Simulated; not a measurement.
# MgPbBr3: one candidate of a structure search, part 2 of 3

The task: take a trial cell of MgPbBr3 to zero force and stress.

DFT PBE, scalar-relativistic, plane waves, PAW. The steps go on from the part before.

## (3) Coarse relaxation

File input.yaml:

```yaml
crystal:
  lattice:
    - [4.66756578, 0.0, 0.0]
    - [-2.33378289, 4.04223054, 0.0]
    - [0.0, 0.0, 7.86164857]
  atoms:
    - { symbol: Mg, position: [0.0, 0.0, 0.0] }
    - { symbol: Pb, position: [0.0, 0.0, 0.5] }
    - { symbol: Br, position: [0.5, 0.0, 0.5] }
    - { symbol: Br, position: [0.0, 0.5, 0.5] }
    - { symbol: Br, position: [0.5, 0.5, 0.5] }
basis:
  ecutwfc: 420
kpoints:
  mp_grid: { grid: [6, 6, 2] }
hamiltonian:
  xc: pbe
scf:
  occupations: { method: gaussian, width: 0.1 }
  lower_state_search: "off"
output:
  forces: true
  stress: true
  eigenvalues: true
relax:
  adjacent_minimum: "off"
  f_tol: 0.04
  max_steps: 70
  cell: { stress_tol: 0.4 }
```

Launch:

```console
dft run input.yaml --threads 1 --pin off --max-ram 2560MiB --backend cpu --events-out ev --progress --plain --runs-dir out
```

The program printed:

```text
Warning: RAYON_NUM_THREADS=1 ignored (pool sized by the plan → 1); use --threads N
Engine: dft, x86_64-unknown-linux-gnu
Pseudopotentials: kind: paw
Pseudopotential: Mg, paw, valence charge 10, recommended cutoff 420 eV (normal), Mg.paw
Pseudopotential: Pb, paw, valence charge 14, recommended cutoff 420 eV (normal), Pb.paw
Pseudopotential: Br, paw, valence charge 7, recommended cutoff 420 eV (normal), Br.paw
Functional definition: PBE
  parameter kappa = 0.804
  parameter beta = 0.06672455060314922
  exchange = pbe_x(kappa = kappa, mu = beta*pi^2/3)
  correlation = pbe_c(beta = beta)
Crystal: 5 atoms, lattice volume = 148.329 Å³
Basis set: ecut = 420 eV, 2949 PW (Γ), exchange–correlation on 64×64×108 points (8 copies of the dense FFT grid, shifted against one another)
Bands: 28, of which v1, the nominal top of the filled ones, is band 23 counted from 1 (22 counted from 0)
Symmetry: 24 space group operations
Space group: P6/mmm (ITA 191), of the structure as read, at distance tolerance 5.3e-5 Å
k-points: 14 of 72
Non-local potential: Mg, projectors of the file, l = 0: 3, l = 1: 2, l = 2: 1
Non-local potential: Pb, projectors of the file, l = 0: 2, l = 1: 2, l = 2: 2, l = 3: 2
Non-local potential: Br, projectors of the file, l = 0: 2, l = 1: 2, l = 2: 2
PAW form: soft (Blöchl's): semilocal exchange-correlation on the pseudo side does not see the compensation charge
PAW one-centre angular grid: Mg, 110 points (default); XC on 64 Gauss nodes
PAW one-centre angular grid: Pb, 590 points (default); XC on 64 Gauss nodes
PAW one-centre angular grid: Br, 110 points (default); XC on 64 Gauss nodes
Initial density: superposition of atomic densities (neutral atoms: chi_scale 0, normalization atom), corrected by the library's trained network
Initial wavefunctions: pseudopotential atomic-orbital guess
Functional: x = pbe(κ = 0.804, μ = 0.2195149727645171), c = pbe(β = 0.06672455060314922)
SCF iter   1: F=—  HF=-22158.494200 eV  |F-HF|=—  |Δ(HF+E_count)|=         —  Δρ=1.56e-2  dr2=2.88e0  ethr=1.77e-3  ⟨swp⟩=11.6  Hψ=2786  notcnv=0
preconditioner: auto → LDOS  [metal: Δε(μ)=0.077 eV  Ē_g=11.264 eV  σ=0.100 eV  W_gap=0.37  n_scr=34 (ndim 8)  ℏωp=16.7 eV  f_vac=0.177  D(μ)=7.20/eV (n_scr^D=66)  β→1.0]
SCF iter   2: F=—  HF=-22158.192540 eV  |F-HF|=—  |Δ(HF+E_count)|=   3.02e-1  Δρ=6.92e-3  dr2=4.65e-1  ethr=1.77e-3  ⟨swp⟩=3.9  Hψ=846  notcnv=0  defer=12
SCF iter   3: F=—  HF=-22158.159354 eV  |F-HF|=—  |Δ(HF+E_count)|=   3.32e-2  Δρ=6.55e-3  dr2=1.38e-1  ethr=1.03e-3  ⟨swp⟩=3.4  Hψ=772  notcnv=0  defer=11
SCF iter   4: F=—  HF=-22158.130731 eV  |F-HF|=—  |Δ(HF+E_count)|=   2.86e-2  Δρ=1.51e-3  dr2=2.85e-2  ethr=3.07e-4  ⟨swp⟩=3.4  Hψ=926  notcnv=0  defer=7
SCF iter   5: F=—  HF=-22158.130009 eV  |F-HF|=—  |Δ(HF+E_count)|=   7.22e-4  Δρ=1.33e-3  dr2=7.87e-3  ethr=6.32e-5  ⟨swp⟩=2.4  Hψ=580  notcnv=0  defer=7
SCF iter   6: F=—  HF=-22158.129362 eV  |F-HF|=—  |Δ(HF+E_count)|=   6.48e-4  Δρ=7.76e-4  dr2=7.45e-4  ethr=1.75e-5  ⟨swp⟩=2.9  Hψ=650  notcnv=0  defer=7
SCF iter   7: F=—  HF=-22158.129197 eV  |F-HF|=—  |Δ(HF+E_count)|=   1.65e-4  Δρ=3.48e-4  dr2=3.39e-4  ethr=1.66e-6  ⟨swp⟩=2.1  Hψ=647  notcnv=0  defer=7
SCF iter   8: F=—  HF=-22158.129137 eV  |F-HF|=—  |Δ(HF+E_count)|=   5.96e-5  Δρ=3.40e-5  dr2=4.43e-6  ethr=7.52e-7  ⟨swp⟩=2.4  Hψ=604  notcnv=0  defer=7
SCF iter   9: F=—  HF=-22158.129171 eV  |F-HF|=—  |Δ(HF+E_count)|=   3.37e-5  Δρ=1.34e-5  dr2=6.42e-7  ethr=9.85e-9  ⟨swp⟩=2.9  Hψ=740  notcnv=0  defer=8
SCF iter  10: F=-22158.129171 eV  HF=-22158.129171 eV  |F-HF|=1.22e-8  |Δ(HF+E_count)|=   9.14e-8  Δρ=1.77e-6  dr2=1.61e-8  ethr=2.22e-10  ⟨swp⟩=13.1  Hψ=2568  notcnv=0
SCF 1 converged in 10 iterations: F = -22158.129171 eV  dr2 = 1.61e-8
relax step   1: F+E_penalty+E_count = -22158.12917052 eV  Δ(F+E_penalty+E_count) = +0.000e0 eV  max|allowed force component| = 7.494e-30 eV/Å  Δτ_max = 0.0000 Å  P = +64.276 GPa  Ω = 148.329 Å³  (10 SCF iters, dr2 threshold 1.00e-7 eV, accepted)
Crystal: 5 atoms, lattice volume = 162.762 Å³
Basis set: ecut = 420 eV, 3177 PW (Γ), exchange–correlation on 64×64×108 points (8 copies of the dense FFT grid, shifted against one another)
Initial density: handed on by an earlier stage of this run
Initial wavefunctions: those handed on with the density
iter 1 solved again at ethr=3.08e-3 eV; its pass at ethr=3.10e-3 eV (dr2=1.39e0 eV) is discarded
SCF iter   1: F=—  HF=-22165.874214 eV  |F-HF|=—  |Δ(HF+E_count)|=         —  Δρ=1.27e-2  dr2=1.38e0  ethr=3.08e-3  ⟨swp⟩=1.0  Hψ=2628  notcnv=0
preconditioner: auto → LDOS  [metal: Δε(μ)=0.027 eV  Ē_g=7.856 eV  σ=0.100 eV  W_gap=0.15  n_scr=34 (ndim 8)  ℏωp=13.3 eV  f_vac=0.164  D(μ)=7.75/eV (n_scr^D=66)  β→1.0]
SCF iter   2: F=—  HF=-22165.669258 eV  |F-HF|=—  |Δ(HF+E_count)|=   2.05e-1  Δρ=5.72e-3  dr2=2.03e-1  ethr=3.07e-3  ⟨swp⟩=2.9  Hψ=507  notcnv=0
SCF iter   3: F=—  HF=-22165.628880 eV  |F-HF|=—  |Δ(HF+E_count)|=   4.04e-2  Δρ=3.08e-3  dr2=3.36e-2  ethr=4.51e-4  ⟨swp⟩=2.6  Hψ=754  notcnv=0  defer=10
SCF iter   4: F=—  HF=-22165.623316 eV  |F-HF|=—  |Δ(HF+E_count)|=   5.56e-3  Δρ=1.01e-3  dr2=4.15e-3  ethr=7.47e-5  ⟨swp⟩=2.1  Hψ=620  notcnv=0  defer=10
SCF iter   5: F=—  HF=-22165.622285 eV  |F-HF|=—  |Δ(HF+E_count)|=   1.03e-3  Δρ=3.02e-4  dr2=1.99e-4  ethr=9.21e-6  ⟨swp⟩=2.1  Hψ=611  notcnv=0  defer=10
SCF iter   6: F=—  HF=-22165.622226 eV  |F-HF|=—  |Δ(HF+E_count)|=   5.83e-5  Δρ=8.45e-5  dr2=2.01e-5  ethr=4.43e-7  ⟨swp⟩=3.0  Hψ=822  notcnv=0  defer=10
SCF iter   7: F=—  HF=-22165.622224 eV  |F-HF|=—  |Δ(HF+E_count)|=   2.09e-6  Δρ=2.83e-5  dr2=1.15e-6  ethr=4.47e-8  ⟨swp⟩=2.1  Hψ=707  notcnv=0  defer=10
SCF iter   8: F=-22165.622224 eV  HF=-22165.622224 eV  |F-HF|=6.41e-8  |Δ(HF+E_count)|=   4.93e-8  Δρ=8.08e-6  dr2=1.83e-7  ethr=1.11e-9  ⟨swp⟩=12.6  Hψ=2200  notcnv=0
SCF 2 converged in 8 iterations: F = -22165.622224 eV  dr2 = 1.83e-7
relax step   2: F+E_penalty+E_count = -22165.62222419 eV  Δ(F+E_penalty+E_count) = -7.493e0 eV  max|allowed force component| = 1.568e-28 eV/Å  Δτ_max = 0.0000 Å  P = +43.230 GPa  Ω = 162.762 Å³  energy of the carried Pulay correction = -2.110e-3 eV  (8 SCF iters, dr2 threshold 5.00e-7 eV, accepted)
Crystal: 5 atoms, lattice volume = 177.663 Å³
Basis set: ecut = 420 eV, 3525 PW (Γ), exchange–correlation on 64×64×108 points (8 copies of the dense FFT grid, shifted against one another)
iter 1 solved again at ethr=2.24e-3 eV; its pass at ethr=3.10e-3 eV (dr2=1.01e0 eV) is discarded
SCF iter   1: F=—  HF=-22170.970925 eV  |F-HF|=—  |Δ(HF+E_count)|=         —  Δρ=1.19e-2  dr2=1.00e0  ethr=2.24e-3  ⟨swp⟩=1.0  Hψ=2496  notcnv=0
preconditioner: auto → LDOS  [insulator: Δε(μ)=0.127 eV  Ē_g=12.145 eV  σ=0.100 eV  W_gap=0.54  n_scr=34 (ndim 8)  ℏωp=16.4 eV  f_vac=0.228  D(μ)=5.03/eV (n_scr^D=34)  ε∞_Penn≈2.8  β→1.0]
SCF iter   2: F=—  HF=-22170.837202 eV  |F-HF|=—  |Δ(HF+E_count)|=   1.34e-1  Δρ=3.44e-3  dr2=3.83e-2  ethr=2.23e-3  ⟨swp⟩=2.6  Hψ=520  notcnv=0
SCF iter   3: F=—  HF=-22170.831344 eV  |F-HF|=—  |Δ(HF+E_count)|=   5.86e-3  Δρ=1.70e-3  dr2=9.58e-3  ethr=8.51e-5  ⟨swp⟩=2.0  Hψ=848  notcnv=0  defer=11
SCF iter   4: F=—  HF=-22170.830550 eV  |F-HF|=—  |Δ(HF+E_count)|=   7.94e-4  Δρ=5.29e-4  dr2=7.11e-4  ethr=2.13e-5  ⟨swp⟩=2.0  Hψ=674  notcnv=0  defer=11
SCF iter   5: F=—  HF=-22170.830433 eV  |F-HF|=—  |Δ(HF+E_count)|=   1.17e-4  Δρ=1.69e-4  dr2=5.77e-5  ethr=1.58e-6  ⟨swp⟩=2.1  Hψ=674  notcnv=0  defer=11
SCF iter   6: F=—  HF=-22170.830353 eV  |F-HF|=—  |Δ(HF+E_count)|=   8.02e-5  Δρ=4.14e-5  dr2=4.41e-6  ethr=1.28e-7  ⟨swp⟩=2.1  Hψ=587  notcnv=0  defer=11
SCF iter   7: F=—  HF=-22170.830353 eV  |F-HF|=—  |Δ(HF+E_count)|=   7.52e-7  Δρ=1.63e-5  dr2=5.67e-7  ethr=1.11e-9  ⟨swp⟩=11.8  Hψ=2355  notcnv=0
SCF iter   8: F=-22170.830353 eV  HF=-22170.830353 eV  |F-HF|=6.83e-9  |Δ(HF+E_count)|=   8.24e-8  Δρ=4.65e-6  dr2=5.34e-8  ethr=1.11e-9  ⟨swp⟩=5.4  Hψ=1550  notcnv=0
SCF 3 converged in 8 iterations: F = -22170.830353 eV  dr2 = 5.34e-8
relax step   3: F+E_penalty+E_count = -22170.83035340 eV  Δ(F+E_penalty+E_count) = -5.208e0 eV  max|allowed force component| = 1.007e-29 eV/Å  Δτ_max = 0.0000 Å  P = +28.023 GPa  Ω = 177.663 Å³  energy of the carried Pulay correction = -4.111e-3 eV  (8 SCF iters, dr2 threshold 5.00e-7 eV, accepted)
[... from here on, the SCF cycles and remarks between the steps are left out ...]
relax step   4: F+E_penalty+E_count = -22174.34257290 eV  Δ(F+E_penalty+E_count) = -3.512e0 eV  max|allowed force component| = 1.893e-30 eV/Å  Δτ_max = 0.0000 Å  P = +17.759 GPa  Ω = 192.914 Å³  energy of the carried Pulay correction = -6.000e-3 eV  (7 SCF iters, dr2 threshold 5.00e-7 eV, accepted)
relax step   5: F+E_penalty+E_count = -22176.62139625 eV  Δ(F+E_penalty+E_count) = -2.279e0 eV  max|allowed force component| = 7.152e-30 eV/Å  Δτ_max = 0.0000 Å  P = +10.460 GPa  Ω = 208.346 Å³  energy of the carried Pulay correction = -7.773e-3 eV  (9 SCF iters, dr2 threshold 5.00e-7 eV, accepted)
relax step   6: F+E_penalty+E_count = -22177.96396884 eV  Δ(F+E_penalty+E_count) = -1.343e0 eV  max|allowed force component| = 1.288e-30 eV/Å  Δτ_max = 0.0000 Å  P = +5.050 GPa  Ω = 223.225 Å³  energy of the carried Pulay correction = -9.385e-3 eV  (9 SCF iters, dr2 threshold 5.00e-7 eV, accepted)
relax step   7: F+E_penalty+E_count = -22178.58301517 eV  Δ(F+E_penalty+E_count) = -6.190e-1 eV  max|allowed force component| = 7.069e-30 eV/Å  Δτ_max = 0.0000 Å  P = +0.774 GPa  Ω = 234.774 Å³  energy of the carried Pulay correction = -1.065e-2 eV  (8 SCF iters, dr2 threshold 5.00e-7 eV, accepted)
relax step   8: F+E_penalty+E_count = -22178.73480208 eV  Δ(F+E_penalty+E_count) = -1.518e-1 eV  max|allowed force component| = 1.525e-30 eV/Å  Δτ_max = 0.0000 Å  P = -0.573 GPa  Ω = 229.279 Å³  energy of the carried Pulay correction = -1.035e-2 eV  (8 SCF iters, dr2 threshold 5.00e-7 eV, accepted)
relax step   9: F+E_penalty+E_count = -22178.74665640 eV  Δ(F+E_penalty+E_count) = -1.185e-2 eV  max|allowed force component| = 1.026e-29 eV/Å  Δτ_max = 0.0000 Å  P = -0.450 GPa  Ω = 227.436 Å³  energy of the carried Pulay correction = -1.020e-2 eV  (6 SCF iters, dr2 threshold 5.00e-7 eV, accepted)
relax step  10: F+E_penalty+E_count = -22178.82035561 eV  Δ(F+E_penalty+E_count) = -7.370e-2 eV  max|allowed force component| = 1.473e-30 eV/Å  Δτ_max = 0.0000 Å  P = -0.263 GPa  Ω = 215.221 Å³  energy of the carried Pulay correction = -9.182e-3 eV  (8 SCF iters, dr2 threshold 5.00e-7 eV, accepted)
relax step  11: F+E_penalty+E_count = -22178.88433705 eV  Δ(F+E_penalty+E_count) = -6.398e-2 eV  max|allowed force component| = 1.074e-29 eV/Å  Δτ_max = 0.0000 Å  P = -0.213 GPa  Ω = 203.060 Å³  energy of the carried Pulay correction = -8.088e-3 eV  (8 SCF iters, dr2 threshold 5.00e-7 eV, accepted)
relax step  12: F+E_penalty+E_count = -22178.96525008 eV  Δ(F+E_penalty+E_count) = -8.091e-2 eV  max|allowed force component| = 3.022e-28 eV/Å  Δτ_max = 0.0000 Å  P = +0.014 GPa  Ω = 191.097 Å³  energy of the carried Pulay correction = -6.929e-3 eV  (8 SCF iters, dr2 threshold 5.00e-7 eV, accepted)
relax step  13: F+E_penalty+E_count = -22178.99186065 eV  Δ(F+E_penalty+E_count) = -2.661e-2 eV  max|allowed force component| = 3.734e-29 eV/Å  Δτ_max = 0.0000 Å  P = +0.753 GPa  Ω = 179.736 Å³  energy of the carried Pulay correction = -5.752e-3 eV  (6 SCF iters, dr2 threshold 5.00e-7 eV, accepted)
relax step  14: F+E_penalty+E_count = -22179.00035658 eV  Δ(F+E_penalty+E_count) = -8.496e-3 eV  max|allowed force component| = 2.945e-30 eV/Å  Δτ_max = 0.0000 Å  P = -0.160 GPa  Ω = 186.403 Å³  energy of the carried Pulay correction = -6.482e-3 eV  (7 SCF iters, dr2 threshold 5.00e-7 eV, accepted)
relax step  15: F+E_penalty+E_count = -22179.00365156 eV  Δ(F+E_penalty+E_count) = -3.295e-3 eV  max|allowed force component| = 1.328e-30 eV/Å  Δτ_max = 0.0000 Å  P = -0.042 GPa  Ω = 184.660 Å³  energy of the carried Pulay correction = -6.302e-3 eV  (6 SCF iters, dr2 threshold 4.65e-7 eV, accepted)
relax step  16: F+E_penalty+E_count = -22179.56303189 eV  Δ(F+E_penalty+E_count) = -5.594e-1 eV  max|allowed force component| = 3.471e-30 eV/Å  Δτ_max = 0.0000 Å  P = +3.387 GPa  Ω = 184.660 Å³  stress off target by 5.04e0 GPa  SCF on the basis re-selected at this cell (its energy is not comparable with the rows above)  (7 SCF iters)
relax step  17: F+E_penalty+E_count = -22179.82700396 eV  Δ(F+E_penalty+E_count) = -2.640e-1 eV  max|allowed force component| = 1.578e-30 eV/Å  Δτ_max = 0.0000 Å  P = +1.244 GPa  Ω = 195.299 Å³  energy of the carried Pulay correction = -6.719e-4 eV  (6 SCF iters, dr2 threshold 5.00e-7 eV, accepted)
relax step  18: F+E_penalty+E_count = -22179.86699190 eV  Δ(F+E_penalty+E_count) = -3.999e-2 eV  max|allowed force component| = 1.367e-30 eV/Å  Δτ_max = 0.0000 Å  P = -0.081 GPa  Ω = 206.390 Å³  energy of the carried Pulay correction = -1.465e-3 eV  (5 SCF iters, dr2 threshold 5.00e-7 eV, accepted)
iter 1 solved again at ethr=2.68e-7 eV; its pass at ethr=3.10e-3 eV (dr2=1.21e-4 eV) is discarded
SCF iter   1: F=—  HF=-22179.867887 eV  |F-HF|=—  |Δ(HF+E_count)|=         —  Δρ=7.91e-5  dr2=2.66e-6  ethr=2.68e-7  ⟨swp⟩=3.9  Hψ=3113  notcnv=0
preconditioner: auto → LDOS  [insulator: Δε(μ)=0.144 eV  Ē_g=11.111 eV  σ=0.100 eV  W_gap=0.65  n_scr=26 (ndim 8)  ℏωp=15.7 eV  f_vac=0.231  D(μ)=3.05/eV (n_scr^D=20)  ε∞_Penn≈3.0  β→1.0]
SCF iter   2: F=—  HF=-22179.868038 eV  |F-HF|=—  |Δ(HF+E_count)|=   1.52e-4  Δρ=2.17e-5  dr2=8.37e-7  ethr=5.91e-9  ⟨swp⟩=2.4  Hψ=663  notcnv=0
SCF iter   3: F=—  HF=-22179.868038 eV  |F-HF|=—  |Δ(HF+E_count)|=   6.14e-7  Δρ=6.50e-6  dr2=9.34e-8  ethr=1.86e-9  ⟨swp⟩=2.3  Hψ=625  notcnv=0
SCF iter   4: F=—  HF=-22179.868038 eV  |F-HF|=—  |Δ(HF+E_count)|=   2.55e-7  Δρ=1.31e-6  dr2=3.26e-9  ethr=2.08e-10  ⟨swp⟩=2.4  Hψ=625  notcnv=0
SCF iter   5: F=-22179.868038 eV  HF=-22179.868038 eV  |F-HF|=1.71e-10  |Δ(HF+E_count)|=   9.79e-9  Δρ=3.58e-7  dr2=1.62e-10  ethr=7.11e-12  ⟨swp⟩=6.2  Hψ=1607  notcnv=0
SCF 19 converged in 5 iterations: F = -22179.868038 eV  dr2 = 1.62e-10
relax step  19: F+E_penalty+E_count = -22179.86803800 eV  Δ(F+E_penalty+E_count) = -1.046e-3 eV  max|allowed force component| = 3.576e-30 eV/Å  Δτ_max = 0.0000 Å  P = -0.084 GPa  Ω = 206.390 Å³  stress off target by 3.73e-1 GPa  SCF on the basis re-selected at this cell (its energy is not comparable with the rows above)  (5 SCF iters)
basis re-selected at this cell: Δ(F+E_penalty+E_count) = -1.046e-3 eV, ΔP = -0.003 GPa vs the last step (what re-selecting the basis moved, of the pressure what is left beyond the Pulay correction that the steps carried, after the strain that the cell walked since its last selection, with what the two solves' SCF thresholds leave and, on support functions, any second-order correction that the steps lacked; it is no measure of the basis error at this ecutwfc). This SCF's stress stands 3.73e-1 GPa from its target on what of the cell is left free (relax.cell.stress_tol is 4.00e-1 GPa) and its largest allowed force component is 3.58e-30 eV/Å (relax.f_tol is 4.00e-2 eV/Å): within both
SCF converged after 5 iterations
Free energy (F): -22179.868038 eV
Harris-Foulkes:  -22179.868038 eV  (|F-HF|=1.71e-10)
Internal energy: -22179.852802 eV  (E = F + TS)
E sigma→0 (E₀):  -22179.860420 eV
Entropy (-TS):   -0.015236 eV (-3.047 meV/atom)
Fermi energy:    2.278201 eV
--- Per-component energies (eV) ---
  E_band       = -626.263764
  E_kinetic    = 759.711859
  E_local      = -4650.167609  (includes V_loc(G=0)·N_el)
  E_nonlocal   = 656.435750
  E_hartree    = 1741.703761
  E_xc         = -1037.772222
  E_vxc        = -473.520406  (∫ρ·V_xc dr)
  E_paw        = -17440.590892  (= ΣΔE_a)
  E_vpaw       = -402.131097  (= ΣTr[D̂ρ^β])
  E_aug_tail   = 0.000048  (compensation charges beyond the density's cutoff)
  E_ewald      = -2209.173497
  E_smearing   = -0.015236  (= −TS)
  E_closure    = -0.000000  (closes the sum)
  Σ components = -22179.868038   (vs F -22179.868038, Δ=0.00e0)
--- Forces (eV/Å), atoms counted from 1 ---
  atom   1  Mg     0.00000000    -0.00000000     0.00000000
  atom   2  Pb    -0.00000000     0.00000000     0.00000000
  atom   3  Br     0.00000000     0.00000000     0.00000000
  atom   4  Br     0.00000000     0.00000000     0.00000000
  atom   5  Br     0.00000000    -0.00000000     0.00000000
  max |Σ_I F_I| component: 3.16e-30 eV/Å
--- Stress (GPa, compression-positive) ---
       -0.312995       0.000000       0.000000
       -0.000000      -0.312995       0.000000
        0.000000       0.000000       0.373275
  P = ⅓ Tr σ = -0.0842 GPa (-0.842 kbar)
--- Band table (eV; the first three rows and the last of 14) ---
  k-point 0: bands = ["-75.2773", "-42.0880", "-42.0880", "-41.9199", "-14.6640", "-14.6640", "-14.5845", "-14.5426", "-14.5426", "-12.2899", "-11.3125", "-11.3125", "-5.7832", "-1.8082", "-1.8082", "-1.7253", "-0.5151", "0.9112", "0.9112", "1.5175", "1.9666", "2.4733", "2.4733", "2.5589", "5.1882", "5.1882", "7.5768", "8.1757"]
  k-point 1: bands = ["-75.2772", "-42.0880", "-42.0880", "-41.9202", "-14.6640", "-14.6640", "-14.5745", "-14.5427", "-14.5427", "-12.2825", "-11.3096", "-11.3096", "-5.6197", "-1.7619", "-1.7619", "-1.7085", "-1.3601", "0.7089", "0.7858", "0.7858", "1.5229", "2.4847", "2.4847", "5.2229", "5.2229", "6.2052", "6.2052", "6.9387"]
  k-point 2: bands = ["-75.2773", "-42.0880", "-42.0880", "-41.9199", "-14.6634", "-14.6614", "-14.5828", "-14.5427", "-14.5427", "-12.2394", "-11.3805", "-11.3232", "-5.8983", "-1.6456", "-1.5812", "-1.4158", "-0.4292", "0.8235", "0.9055", "1.3202", "1.8803", "2.1167", "2.4100", "2.6125", "4.6280", "5.0456", "7.2749", "7.9769"]
  k-point 13: bands = ["-75.2772", "-42.0880", "-42.0880", "-41.9202", "-14.6566", "-14.6566", "-14.5666", "-14.5429", "-14.5429", "-11.8287", "-11.8287", "-11.3732", "-6.0689", "-0.7500", "-0.5971", "-0.5971", "0.0640", "0.0640", "0.3895", "0.4163", "0.4163", "1.0434", "1.8737", "4.3006", "4.3006", "5.7120", "5.7120", "7.5451"]
--- Relaxed structure (17 steps of the walk, 17 accepted, 2 SCFs on fresh bases) ---
  F+E_penalty+E_count = -22179.86803800 eV   max|allowed force component| = 3.576e-30 eV/Å   (the final SCF, on the basis selected at the relaxed cell)
  cell:  # Å, volume = 206.3899 Å³
    - [6.548259036142107, 2.5402263827301445e-33, 0.0]
    - [-3.2741295180710535, 5.670958675860066, 0.0]
    - [0.0, 0.0, 5.557839753501828]
  atoms:
    - { symbol: Mg, position: [-2.183297561494256e-34, -9.396070113492668e-34, 0.0] }
    - { symbol: Pb, position: [4.55456455335974e-34, 2.7898521452812033e-34, 0.49999999999999994] }
    - { symbol: Br, position: [0.5, 4.9918057335185485e-34, 0.49999999999999994] }
    - { symbol: Br, position: [0.0, 0.5, 0.49999999999999994] }
    - { symbol: Br, position: [0.5, 0.5, 0.49999999999999994] }
```

Run time: 65 s. Hardware: 1 thread of Intel Xeon Platinum 8488C (Sapphire Rapids), shared host; peak memory 0.51 GiB.

The steps of the relaxation:

```
step  energy from step 1 (eV/cell)  largest force component (eV/Å)  pressure (GPa)  volume (Å³)
   1                        0.0000                          0.0000           64.28       148.33
   2                       -7.4931                          0.0000           43.23       162.76
   3                      -12.7012                          0.0000           28.02       177.66
   4                      -16.2134                          0.0000           17.76       192.91
   5                      -18.4922                          0.0000           10.46       208.35
   6                      -19.8348                          0.0000            5.05       223.22
   7                      -20.4538                          0.0000            0.77       234.77
   8                      -20.6056                          0.0000           -0.57       229.28
   9                      -20.6175                          0.0000           -0.45       227.44
  10                      -20.6912                          0.0000           -0.26       215.22
  11                      -20.7552                          0.0000           -0.21       203.06
  12                      -20.8361                          0.0000            0.01       191.10
  13                      -20.8627                          0.0000            0.75       179.74
  14                      -20.8712                          0.0000           -0.16       186.40
  15                      -20.8745                          0.0000           -0.04       184.66
  16                      -21.4339                          0.0000            3.39       184.66
  17                      -21.6978                          0.0000            1.24       195.30
  18                      -21.7378                          0.0000           -0.08       206.39
  19                      -21.7389                          0.0000           -0.08       206.39
```

Step 1 is the start. Steps 16, 19 each repeat the geometry before them on a plane-wave basis chosen anew, so the energy can jump there without any move.

|  | before | after | change |
| --- | --- | --- | --- |
| a (Å) | 4.668 | 6.548 | +40.3 % |
| b (Å) | 4.668 | 6.548 | +40.3 % |
| c (Å) | 7.862 | 5.558 | -29.3 % |
| volume (Å³/atom) | 29.67 | 41.28 | +39.1 % |
| shortest distance (Å) | 2.334 | 2.779 | +19.1 % |
| space group (0.01 Å) | P6/mmm | P6/mmm | same |

The run keeps the 24 symmetry operations of the start, so it could not have lowered the symmetry.

[end of part 2 of 3]
